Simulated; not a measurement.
# CsP2: one candidate structure, part 3 of 3

Where does CsP2 go from the start given, CrCl2 type (Pnnm, No. 58)?

DFT PBE, scalar-relativistic, plane waves, PAW. The steps go on from the part before.

## 4. The relaxation (candidate A)

Input file input.yaml:

```yaml
crystal:
  lattice:
    - [-2.315626727, 2.8551858143, 4.518263281]
    - [2.315626727, -2.8551858143, 4.518263281]
    - [2.315626727, 2.8551858143, -4.518263281]
  atoms:
    - { symbol: Cs, position: [0.0, 0.0, 0.0] }
    - { symbol: P, position: [0.3905321328, 0.3905321328, 0.0] }
    - { symbol: P, position: [0.6094678672, 0.6094678672, 0.0] }
basis:
  ecutwfc: 420
kpoints:
  mp_grid: { grid: [14, 14, 14] }
hamiltonian:
  xc: pbe
scf:
  occupations: { method: gaussian, width: 0.1 }
output:
  forces: true
  stress: true
  eigenvalues: true
relax:
  adjacent_minimum: "off"
  f_tol: 0.01
  max_steps: 80
  cell: { stress_tol: 0.05 }
```

Run with:

```sh
dft run input.yaml --threads 1 --pin off --max-ram 2560MiB --backend cpu --events-out ev --progress --plain --runs-dir out
```

Output:

```text
Warning: RAYON_NUM_THREADS=1 ignored (pool sized by the plan → 1); use --threads N
Engine: dft, aarch64-unknown-linux-gnu
Pseudopotentials: kind: paw
Pseudopotential: Cs, paw, valence charge 9, recommended cutoff 420 eV (normal), Cs.paw
Pseudopotential: P, paw, valence charge 5, recommended cutoff 420 eV (normal), P.paw
Functional definition: PBE
  parameter kappa = 0.804
  parameter beta = 0.06672455060314922
  exchange = pbe_x(kappa = kappa, mu = beta*pi^2/3)
  correlation = pbe_c(beta = beta)
Crystal: 3 atoms, lattice volume = 119.491 Å³
Basis set: ecut = 420 eV, 2369 PW (Γ), exchange–correlation on 80×80×80 points (8 copies of the dense FFT grid, shifted against one another)
Bands: 14, of which v1, the nominal top of the filled ones, is band 10 counted from 1 (9 counted from 0)
Symmetry: 8 space group operations
Space group: Immm (ITA 71), of the structure as read, at distance tolerance 4.9e-5 Å
k-points: 428 of 2744
Non-local potential: Cs, projectors of the file, l = 0: 3, l = 1: 2, l = 2: 2, l = 3: 2
Non-local potential: P, projectors of the file, l = 0: 2, l = 1: 2, l = 2: 2
PAW form: soft (Blöchl's): semilocal exchange-correlation on the pseudo side does not see the compensation charge
PAW one-centre angular grid: Cs, 194 points (default); XC on 64 Gauss nodes
PAW one-centre angular grid: P, 110 points (default); XC on 64 Gauss nodes
Initial density: superposition of atomic densities (neutral atoms: chi_scale 0, normalization atom), corrected by the library's trained network
Initial wavefunctions: pseudopotential atomic-orbital guess
Functional: x = pbe(κ = 0.804, μ = 0.2195149727645171), c = pbe(β = 0.06672455060314922)
SCF iter   1: F=—  HF=-7182.381485 eV  |F-HF|=—  |Δ(HF+E_count)|=         —  Δρ=2.54e-3  dr2=2.51e-2  ethr=1.77e-3  ⟨swp⟩=6.5  Hψ=41590  notcnv=0
preconditioner: auto → Kerker (q_TF=auto, 2.008 Å⁻¹)  [metal: Δε(μ)=0.007 eV  Ē_g=9.326 eV  σ=0.100 eV  W_gap=0.04  n_scr=14 (ndim 8)  ℏωp=14.0 eV  f_vac=0.007  D(μ)=1.89/eV (n_scr^D=10)]
SCF iter   2: F=—  HF=-7182.376628 eV  |F-HF|=—  |Δ(HF+E_count)|=   4.86e-3  Δρ=1.34e-3  dr2=7.90e-3  ethr=1.32e-4  ⟨swp⟩=2.0  Hψ=10811  notcnv=0
SCF iter   3: F=—  HF=-7182.375445 eV  |F-HF|=—  |Δ(HF+E_count)|=   1.18e-3  Δρ=3.91e-4  dr2=5.06e-4  ethr=4.16e-5  ⟨swp⟩=2.1  Hψ=7773  notcnv=0
SCF iter   4: F=—  HF=-7182.375665 eV  |F-HF|=—  |Δ(HF+E_count)|=   2.19e-4  Δρ=1.15e-4  dr2=2.79e-5  ethr=2.66e-6  ⟨swp⟩=2.8  Hψ=10628  notcnv=0
SCF iter   5: F=—  HF=-7182.375706 eV  |F-HF|=—  |Δ(HF+E_count)|=   4.11e-5  Δρ=2.85e-5  dr2=2.45e-6  ethr=1.47e-7  ⟨swp⟩=2.6  Hψ=9947  notcnv=0  defer=1
SCF iter   6: F=—  HF=-7182.375710 eV  |F-HF|=—  |Δ(HF+E_count)|=   3.62e-6  Δρ=1.06e-5  dr2=3.34e-7  ethr=1.29e-8  ⟨swp⟩=2.3  Hψ=9613  notcnv=0  defer=1
SCF iter   7: F=-7182.375710 eV  HF=-7182.375710 eV  |F-HF|=1.19e-8  |Δ(HF+E_count)|=   2.47e-7  Δρ=2.36e-6  dr2=9.47e-9  ethr=5.26e-10  ⟨swp⟩=8.9  Hψ=37019  notcnv=0
SCF 1 converged in 7 iterations: F = -7182.375710 eV  dr2 = 9.47e-9
relax step   1: F+E_penalty+E_count = -7182.37570989 eV  Δ(F+E_penalty+E_count) = +0.000e0 eV  max|allowed force component| = 1.880e-2 eV/Å  Δτ_max = 0.0000 Å  P = -0.008 GPa  Ω = 119.491 Å³  (7 SCF iters, dr2 threshold 1.00e-7 eV, accepted)
Crystal: 3 atoms, lattice volume = 119.583 Å³
Basis set: ecut = 420 eV, 2365 PW (Γ), exchange–correlation on 80×80×80 points (8 copies of the dense FFT grid, shifted against one another)
Initial density: handed on by an earlier stage of this run
Initial wavefunctions: those handed on with the density
iter 1 solved again at ethr=4.99e-8 eV; its pass at ethr=3.10e-3 eV (dr2=9.48e-6 eV) is discarded
SCF iter   1: F=—  HF=-7182.375917 eV  |F-HF|=—  |Δ(HF+E_count)|=         —  Δρ=5.72e-5  dr2=3.74e-6  ethr=4.99e-8  ⟨swp⟩=3.1  Hψ=45412  notcnv=0
preconditioner: auto → Kerker (q_TF=auto, 2.008 Å⁻¹)  [metal: Δε(μ)=0.005 eV  Ē_g=9.344 eV  σ=0.100 eV  W_gap=0.03  n_scr=14 (ndim 8)  ℏωp=14.0 eV  f_vac=0.004  D(μ)=1.91/eV (n_scr^D=10)]
SCF iter   2: F=—  HF=-7182.375917 eV  |F-HF|=—  |Δ(HF+E_count)|=   5.36e-7  Δρ=3.41e-5  dr2=1.49e-6  ethr=1.97e-8  ⟨swp⟩=1.0  Hψ=5993  notcnv=0
SCF iter   3: F=—  HF=-7182.375917 eV  |F-HF|=—  |Δ(HF+E_count)|=   2.68e-7  Δρ=7.11e-6  dr2=9.87e-8  ethr=7.87e-9  ⟨swp⟩=2.3  Hψ=9765  notcnv=0
SCF iter   4: F=—  HF=-7182.375917 eV  |F-HF|=—  |Δ(HF+E_count)|=   2.22e-8  Δρ=3.89e-6  dr2=3.15e-8  ethr=1.16e-10  ⟨swp⟩=7.6  Hψ=33713  notcnv=0
SCF iter   5: F=-7182.375917 eV  HF=-7182.375917 eV  |F-HF|=1.46e-11  |Δ(HF+E_count)|=   4.89e-9  Δρ=1.41e-6  dr2=4.37e-9  ethr=1.16e-10  ⟨swp⟩=5.0  Hψ=20842  notcnv=0
SCF 2 converged in 5 iterations: F = -7182.375917 eV  dr2 = 4.37e-9
relax step   2: F+E_penalty+E_count = -7182.37591702 eV  Δ(F+E_penalty+E_count) = -2.071e-4 eV  max|allowed force component| = 3.527e-3 eV/Å  Δτ_max = 0.0002 Å  P = +0.013 GPa  Ω = 119.583 Å³  energy of the carried Pulay correction = -3.449e-6 eV  (5 SCF iters, dr2 threshold 2.21e-8 eV, accepted)
Crystal: 3 atoms, lattice volume = 120.315 Å³
Basis set: ecut = 420 eV, 2349 PW (Γ), exchange–correlation on 80×80×80 points (8 copies of the dense FFT grid, shifted against one another)
iter 1 solved again at ethr=8.12e-7 eV; its pass at ethr=3.10e-3 eV (dr2=1.54e-4 eV) is discarded
SCF iter   1: F=—  HF=-7182.376745 eV  |F-HF|=—  |Δ(HF+E_count)|=         —  Δρ=3.74e-4  dr2=1.38e-4  ethr=8.12e-7  ⟨swp⟩=3.1  Hψ=51082  notcnv=0
preconditioner: auto → Kerker (q_TF=auto, 2.006 Å⁻¹)  [metal: Δε(μ)=0.008 eV  Ē_g=9.349 eV  σ=0.100 eV  W_gap=0.04  n_scr=14 (ndim 8)  ℏωp=14.0 eV  f_vac=0.006  D(μ)=1.94/eV (n_scr^D=10)]
SCF iter   2: F=—  HF=-7182.376776 eV  |F-HF|=—  |Δ(HF+E_count)|=   3.08e-5  Δρ=2.25e-4  dr2=5.51e-5  ethr=7.28e-7  ⟨swp⟩=1.0  Hψ=5992  notcnv=0
SCF iter   3: F=—  HF=-7182.376799 eV  |F-HF|=—  |Δ(HF+E_count)|=   2.37e-5  Δρ=3.04e-5  dr2=1.28e-6  ethr=2.90e-7  ⟨swp⟩=2.1  Hψ=9909  notcnv=0
SCF iter   4: F=—  HF=-7182.376800 eV  |F-HF|=—  |Δ(HF+E_count)|=   1.17e-6  Δρ=8.13e-6  dr2=1.42e-7  ethr=6.74e-9  ⟨swp⟩=2.2  Hψ=9333  notcnv=0
SCF iter   5: F=—  HF=-7182.376801 eV  |F-HF|=—  |Δ(HF+E_count)|=   5.27e-8  Δρ=3.08e-6  dr2=2.36e-8  ethr=8.57e-11  ⟨swp⟩=8.0  Hψ=35042  notcnv=0
SCF iter   6: F=-7182.376801 eV  HF=-7182.376801 eV  |F-HF|=2.38e-9  |Δ(HF+E_count)|=   3.63e-8  Δρ=7.12e-7  dr2=1.21e-9  ethr=8.57e-11  ⟨swp⟩=5.7  Hψ=26144  notcnv=0
SCF 3 converged in 6 iterations: F = -7182.376801 eV  dr2 = 1.21e-9
relax step   3: F+E_penalty+E_count = -7182.37680056 eV  Δ(F+E_penalty+E_count) = -8.835e-4 eV  max|allowed force component| = 4.974e-2 eV/Å  Δτ_max = 0.0000 Å  P = +0.056 GPa  Ω = 120.315 Å³  energy of the carried Pulay correction = -3.086e-5 eV  (6 SCF iters, dr2 threshold 1.63e-8 eV, accepted)
Crystal: 3 atoms, lattice volume = 120.659 Å³
Basis set: ecut = 420 eV, 2357 PW (Γ), exchange–correlation on 80×80×80 points (8 copies of the dense FFT grid, shifted against one another)
iter 1 solved again at ethr=3.14e-7 eV; its pass at ethr=3.10e-3 eV (dr2=5.96e-5 eV) is discarded
SCF iter   1: F=—  HF=-7182.376961 eV  |F-HF|=—  |Δ(HF+E_count)|=         —  Δρ=1.75e-4  dr2=3.25e-5  ethr=3.14e-7  ⟨swp⟩=3.5  Hψ=48740  notcnv=0
preconditioner: auto → Kerker (q_TF=auto, 2.005 Å⁻¹)  [metal: Δε(μ)=0.004 eV  Ē_g=9.345 eV  σ=0.100 eV  W_gap=0.02  n_scr=14 (ndim 8)  ℏωp=13.9 eV  f_vac=0.005  D(μ)=1.95/eV (n_scr^D=10)]
SCF iter   2: F=—  HF=-7182.376964 eV  |F-HF|=—  |Δ(HF+E_count)|=   2.85e-6  Δρ=1.03e-4  dr2=1.19e-5  ethr=1.71e-7  ⟨swp⟩=1.0  Hψ=5996  notcnv=0
SCF iter   3: F=—  HF=-7182.376968 eV  |F-HF|=—  |Δ(HF+E_count)|=   3.81e-6  Δρ=1.72e-5  dr2=4.21e-7  ethr=6.28e-8  ⟨swp⟩=2.2  Hψ=9860  notcnv=0
SCF iter   4: F=-7182.376968 eV  HF=-7182.376968 eV  |F-HF|=5.96e-8  |Δ(HF+E_count)|=   1.86e-7  Δρ=7.86e-6  dr2=1.14e-7  ethr=8.14e-10  ⟨swp⟩=8.0  Hψ=35385  notcnv=0
SCF 4 converged in 4 iterations: F = -7182.376968 eV  dr2 = 1.14e-7
relax step   4: F+E_penalty+E_count = -7182.37696777 eV  Δ(F+E_penalty+E_count) = -1.672e-4 eV  max|allowed force component| = 2.463e-2 eV/Å  Δτ_max = 0.0001 Å  P = +0.028 GPa  Ω = 120.659 Å³  energy of the carried Pulay correction = -4.365e-5 eV  (4 SCF iters, dr2 threshold 1.55e-7 eV, accepted)
Crystal: 3 atoms, lattice volume = 120.811 Å³
iter 1 solved again at ethr=1.17e-7 eV; its pass at ethr=3.10e-3 eV (dr2=2.22e-5 eV) is discarded
SCF iter   1: F=—  HF=-7182.377001 eV  |F-HF|=—  |Δ(HF+E_count)|=         —  Δρ=9.30e-5  dr2=1.06e-5  ethr=1.17e-7  ⟨swp⟩=3.0  Hψ=45223  notcnv=0
preconditioner: auto → Kerker (q_TF=auto, 2.004 Å⁻¹)  [metal: Δε(μ)=0.002 eV  Ē_g=9.342 eV  σ=0.100 eV  W_gap=0.01  n_scr=14 (ndim 8)  ℏωp=13.9 eV  f_vac=0.005  D(μ)=1.96/eV (n_scr^D=10)]
SCF iter   2: F=—  HF=-7182.377000 eV  |F-HF|=—  |Δ(HF+E_count)|=   1.28e-6  Δρ=5.43e-5  dr2=3.91e-6  ethr=5.57e-8  ⟨swp⟩=1.0  Hψ=5992  notcnv=0
SCF iter   3: F=—  HF=-7182.377000 eV  |F-HF|=—  |Δ(HF+E_count)|=   8.37e-8  Δρ=1.15e-5  dr2=2.66e-7  ethr=2.06e-8  ⟨swp⟩=2.0  Hψ=9645  notcnv=0
SCF iter   4: F=—  HF=-7182.377000 eV  |F-HF|=—  |Δ(HF+E_count)|=   3.35e-8  Δρ=7.33e-6  dr2=9.97e-8  ethr=1.40e-9  ⟨swp⟩=2.3  Hψ=9870  notcnv=0
SCF iter   5: F=-7182.377000 eV  HF=-7182.377000 eV  |F-HF|=8.56e-9  |Δ(HF+E_count)|=   2.31e-8  Δρ=3.02e-6  dr2=1.81e-8  ethr=2.00e-10  ⟨swp⟩=6.4  Hψ=29065  notcnv=0
SCF 5 converged in 5 iterations: F = -7182.377000 eV  dr2 = 1.81e-8
relax step   5: F+E_penalty+E_count = -7182.37699994 eV  Δ(F+E_penalty+E_count) = -3.217e-5 eV  max|allowed force component| = 2.092e-3 eV/Å  Δτ_max = 0.0002 Å  P = +0.002 GPa  Ω = 120.811 Å³  energy of the carried Pulay correction = -4.930e-5 eV  (5 SCF iters, dr2 threshold 3.79e-8 eV, accepted)
Initial wavefunctions: pseudopotential atomic-orbital guess (no wavefunctions were taken with the density)
iter 1 solved again at ethr=2.13e-7 eV; its pass at ethr=3.10e-3 eV (dr2=4.05e-5 eV) is discarded
SCF iter   1: F=—  HF=-7182.377131 eV  |F-HF|=—  |Δ(HF+E_count)|=         —  Δρ=1.72e-5  dr2=5.15e-8  ethr=2.13e-7  ⟨swp⟩=4.7  Hψ=62330  notcnv=0
preconditioner: auto → Kerker (q_TF=auto, 2.004 Å⁻¹)  [metal: Δε(μ)=0.002 eV  Ē_g=9.343 eV  σ=0.100 eV  W_gap=0.01  n_scr=14 (ndim 8)  ℏωp=13.9 eV  f_vac=0.005  D(μ)=1.96/eV (n_scr^D=10)]
SCF iter   2: F=—  HF=-7182.377132 eV  |F-HF|=—  |Δ(HF+E_count)|=   7.40e-7  Δρ=9.09e-6  dr2=1.42e-8  ethr=2.71e-10  ⟨swp⟩=2.7  Hψ=11290  notcnv=0
SCF iter   3: F=—  HF=-7182.377132 eV  |F-HF|=—  |Δ(HF+E_count)|=   2.93e-7  Δρ=8.08e-7  dr2=1.01e-9  ethr=7.47e-11  ⟨swp⟩=2.1  Hψ=9779  notcnv=0
SCF iter   4: F=—  HF=-7182.377132 eV  |F-HF|=—  |Δ(HF+E_count)|=  9.42e-10  Δρ=3.25e-7  dr2=2.84e-10  ethr=5.31e-12  ⟨swp⟩=2.0  Hψ=9778  notcnv=0
SCF iter   5: F=-7182.377132 eV  HF=-7182.377132 eV  |F-HF|=7.28e-12  |Δ(HF+E_count)|=  2.85e-10  Δρ=1.13e-7  dr2=1.78e-11  ethr=1.00e-12  ⟨swp⟩=7.0  Hψ=41152  notcnv=0
SCF 6 converged in 5 iterations: F = -7182.377132 eV  dr2 = 1.78e-11
relax step   6: F+E_penalty+E_count = -7182.37713181 eV  Δ(F+E_penalty+E_count) = -1.319e-4 eV  max|allowed force component| = 1.927e-3 eV/Å  Δτ_max = 0.0000 Å  P = +0.005 GPa  Ω = 120.811 Å³  stress off target by 1.98e-2 GPa  SCF on the basis re-selected at this cell (its energy is not comparable with the rows above)  (5 SCF iters)
basis re-selected at this cell: Δ(F+E_penalty+E_count) = -1.319e-4 eV, ΔP = +0.003 GPa vs the last step (what re-selecting the basis moved, of the pressure what is left beyond the Pulay correction that the steps carried, after the strain that the cell walked since its last selection, with what the two solves' SCF thresholds leave and, on support functions, any second-order correction that the steps lacked; it is no measure of the basis error at this ecutwfc). This SCF's stress stands 1.98e-2 GPa from its target on what of the cell is left free (relax.cell.stress_tol is 5.00e-2 GPa) and its largest allowed force component is 1.93e-3 eV/Å (relax.f_tol is 1.00e-2 eV/Å): within both
SCF converged after 5 iterations
Free energy (F): -7182.377132 eV
Harris-Foulkes:  -7182.377132 eV  (|F-HF|=7.28e-12)
Internal energy: -7182.367316 eV  (E = F + TS)
E sigma→0 (E₀):  -7182.372224 eV
Entropy (-TS):   -0.009816 eV (-3.272 meV/atom)
Fermi energy:    3.697687 eV
--- Per-component energies (eV) ---
  E_band       = -83.821858
  E_kinetic    = 278.790835
  E_local      = -492.102191  (includes V_loc(G=0)·N_el)
  E_nonlocal   = 98.565025
  E_hartree    = 155.460346
  E_xc         = -294.562143
  E_vxc        = -244.158049  (∫ρ·V_xc dr)
  E_paw        = -6205.458777  (= ΣΔE_a)
  E_vpaw       = -35.838152  (= ΣTr[D̂ρ^β])
  E_aug_tail   = 0.000005  (compensation charges beyond the density's cutoff)
  E_ewald      = -723.060415
  E_smearing   = -0.009816  (= −TS)
  E_closure    = 0.000000  (closes the sum)
  Σ components = -7182.377132   (vs F -7182.377132, Δ=0.00e0)
--- Forces (eV/Å), atoms counted from 1 ---
  atom   1  Cs     0.00000000     0.00000000    -0.00000000
  atom   2  P      0.00000000     0.00000000    -0.00192697
  atom   3  P     -0.00000000     0.00000000     0.00192697
  max |Σ_I F_I| component: 2.17e-19 eV/Å
--- Stress (GPa, compression-positive) ---
        0.001985       0.000000       0.000000
        0.000000      -0.007786      -0.000000
        0.000000      -0.000000       0.019819
  P = ⅓ Tr σ = 0.0047 GPa (0.047 kbar)
--- Band table (eV; the first three rows and the last of 428) ---
  k-point 0: bands = ["-18.2018", "-8.7416", "-5.1108", "-5.0616", "-4.9831", "-3.5789", "0.0338", "1.1849", "1.3316", "3.2973", "3.9679", "6.2724", "6.8604", "8.0077"]
  k-point 1: bands = ["-18.2008", "-8.7442", "-5.1176", "-5.0529", "-4.9873", "-3.5794", "0.0443", "1.1234", "1.2854", "3.3252", "3.9546", "6.4250", "7.0008", "8.1385"]
  k-point 2: bands = ["-18.1979", "-8.7482", "-5.1379", "-5.0545", "-4.9855", "-3.5777", "0.0720", "0.9519", "1.2269", "3.3409", "3.9865", "6.7834", "7.3704", "8.5490"]
  k-point 427: bands = ["-18.1955", "-8.6786", "-5.6275", "-5.1171", "-5.0156", "-3.4015", "0.9251", "0.9409", "1.1765", "4.7489", "4.9334", "5.8632", "6.7918", "8.0449"]
--- Relaxed structure (5 steps of the walk, 5 accepted, 1 SCFs on fresh bases) ---
  F+E_penalty+E_count = -7182.37713181 eV   max|allowed force component| = 1.927e-3 eV/Å   (the final SCF, on the basis selected at the relaxed cell)
  cell:  # Å, volume = 120.8109 Å³
    - [-2.3873706954295333, 2.7995932559885923, 4.518884627507056]
    - [2.3873706954295333, -2.7995932559885923, 4.518884627507056]
    - [2.3873706954295333, 2.7995932559885923, -4.518884627507056]
  atoms:
    - { symbol: Cs, position: [-1.5622391735044742e-21, -1.5622391735046539e-21, 1.797037157669033e-34] }
    - { symbol: P, position: [0.3905749341076199, 0.3905749341076199, -6.727361268876646e-19] }
    - { symbol: P, position: [0.6094250658923803, 0.6094250658923803, -1.0593156553801685e-18] }
```

Run time: 4.7 min. Hardware: 1 thread of Arm Neoverse V2, shared host; peak memory 0.92 GiB.

Relaxation path:

| step | energy from step 1 (eV/cell) | largest force component (eV/Å) | pressure (GPa) | volume (Å³) |
| --- | --- | --- | --- | --- |
| 1 | 0.0000 | 0.0188 | -0.01 | 119.49 |
| 2 | -0.0002 | 0.0035 | 0.01 | 119.58 |
| 3 | -0.0011 | 0.0497 | 0.06 | 120.32 |
| 4 | -0.0013 | 0.0246 | 0.03 | 120.66 |
| 5 | -0.0013 | 0.0021 | 0.00 | 120.81 |
| 6 | -0.0014 | 0.0019 | 0.00 | 120.81 |

Step 1 is the start. Step 6 repeats the geometry before it on a plane-wave basis chosen anew for that cell, so its energy need not be comparable with the rows above.

Lengths and angles in the start's conventional setting:

|  | before | after | change |
| --- | --- | --- | --- |
| a (Å) | 4.631 | 4.775 | +3.1 % |
| b (Å) | 5.710 | 5.599 | -1.9 % |
| c (Å) | 9.037 | 9.038 | 0.0 % |
| volume (Å³/atom) | 39.83 | 40.27 | +1.1 % |
| shortest distance (Å) | 1.978 | 1.978 | 0.0 % |
| space group (0.01 Å) | Immm | Immm | same |

Forces and stress were held to the start's 8 operations: a distortion of lower symmetry was not tested.

## 5. A run with other settings

Input file input.yaml:

```yaml
crystal:
  lattice:
    - [-2.3873706954, 2.799593256, 4.5188846275]
    - [2.3873706954, -2.799593256, 4.5188846275]
    - [2.3873706954, 2.799593256, -4.5188846275]
  atoms:
    - { symbol: Cs, position: [0.0, 0.0, 0.0] }
    - { symbol: P, position: [0.3905749341, 0.3905749341, 0.0] }
    - { symbol: P, position: [0.6094250659, 0.6094250659, 0.0] }
basis:
  ecutwfc: 420
kpoints:
  mp_grid: { grid: [14, 14, 14] }
hamiltonian:
  xc: pbe
scf:
  occupations: { method: gaussian, width: 0.05 }
  convergence: { dr2_threshold: 0.0001 }
  n_extra_bands: 16
output:
  forces: true
  eigenvalues: true
  stress: true
```

Run with:

```sh
dft run input.yaml --threads 1 --pin off --max-ram 2560MiB --backend cpu --events-out ev --progress --plain --runs-dir out
```

Output, shortened:

```text
Warning: scf.convergence.dr2_threshold = 1e-4 eV is looser than this run's default, which is 1e-7 eV or tighter. The error in the forces grows as the threshold's square root, so leave the key out unless less accurate forces are enough
Warning: output.stress: scf.convergence.dr2_threshold = 1e-4 eV is looser than the 3e-10 eV advised for a printed stress (1e-10 eV for each atom of the cell: 3). What an SCF threshold leaves in a stress goes as its square root, and in the free energy as the threshold itself, and one [...]
Warning: RAYON_NUM_THREADS=1 ignored (pool sized by the plan → 1); use --threads N
scf.n_extra_bands = 16 over 10 filled bands (N_el = 19.0): the run solves 26 bands
[...]
SCF converged after 6 iterations
Free energy (F): -7182.373450 eV
[...]
E sigma→0 (E₀):  -7182.372218 eV
Entropy (-TS):   -0.002463 eV (-0.821 meV/atom)
Fermi energy:    3.699189 eV
[...]
--- Forces (eV/Å), atoms counted from 1 ---
  atom   1  Cs     0.00000000     0.00000000    -0.00000000
  atom   2  P      0.00000000     0.00000000    -0.00159556
  atom   3  P      0.00000000     0.00000000     0.00159556
[...]
--- Stress (GPa, compression-positive) ---
       -0.007125       0.000000       0.000000
        0.000000      -0.013014       0.000000
        0.000000       0.000000       0.003956
  P = ⅓ Tr σ = -0.0054 GPa (-0.054 kbar)
--- Band table (eV; the first three rows and the last of 428) ---
[... band rows left out ...]
[...]
```

Run time: 65 s. Hardware: 1 thread of Arm Neoverse V2, shared host; peak memory 1.1 GiB.

## 6. A look at that input

This run ends as converged, with warnings (force scf threshold loose, stress scf threshold loose). Its log warns: «scf.convergence.dr2_threshold = 1e-4 eV is looser than this run's default, which is 1e-7 eV or tighter. The error in the forces grows as the threshold's square root ...»

The threshold asked is loose, but the program put off the close and ended at dr2 = 3.5e-7, so little accuracy was lost here.

To undo it: delete scf.convergence.dr2_threshold (the default then holds).

```csv
run,ending,energy change,pressure (GPa),gap (eV),force (eV/Å),cycles,time
step 4,converged,0,0.0,0.00,0.00,-,4.7 min
altered,converged,0.0 meV/atom (σ→0),0.0,0.00,0.00,6,65 s
```

Changing the smearing, convergence setting and band count hardly moves the energy: 0.0 meV/atom.

## 7. Ranking

The summary covers parts 1 to 3. Changes of volume or cell count from the first structure of part 1.

Formation energies count from the elements, computed with the same settings in runs not shown here.

Rows marked E are candidates relaxed earlier by the same steps.

```
candidate                           start  space group at the end  atoms  volume (Å³/atom)  energy above the lowest (meV/atom)  gap on the mesh (eV)  formation energy (eV/atom)
        A       CrCl2 type (Pnnm, No. 58)                    Immm      3             40.27                                 0.0                  0.00                      -0.087
       E1  fluorite type (Fm-3m, No. 225)                   Fm-3m      3             34.67                              1540.0                  0.00                      +1.453
```

In words: A (Immm) is lowest, 1540 meV/atom under E1. The ranking holds among these candidates alone. Candidate A ended in another space group than at the start: Pnnm to Immm. With -0.09 eV/atom the lowest lies under the elements, which doesn't yet make it stable against other compounds of them.
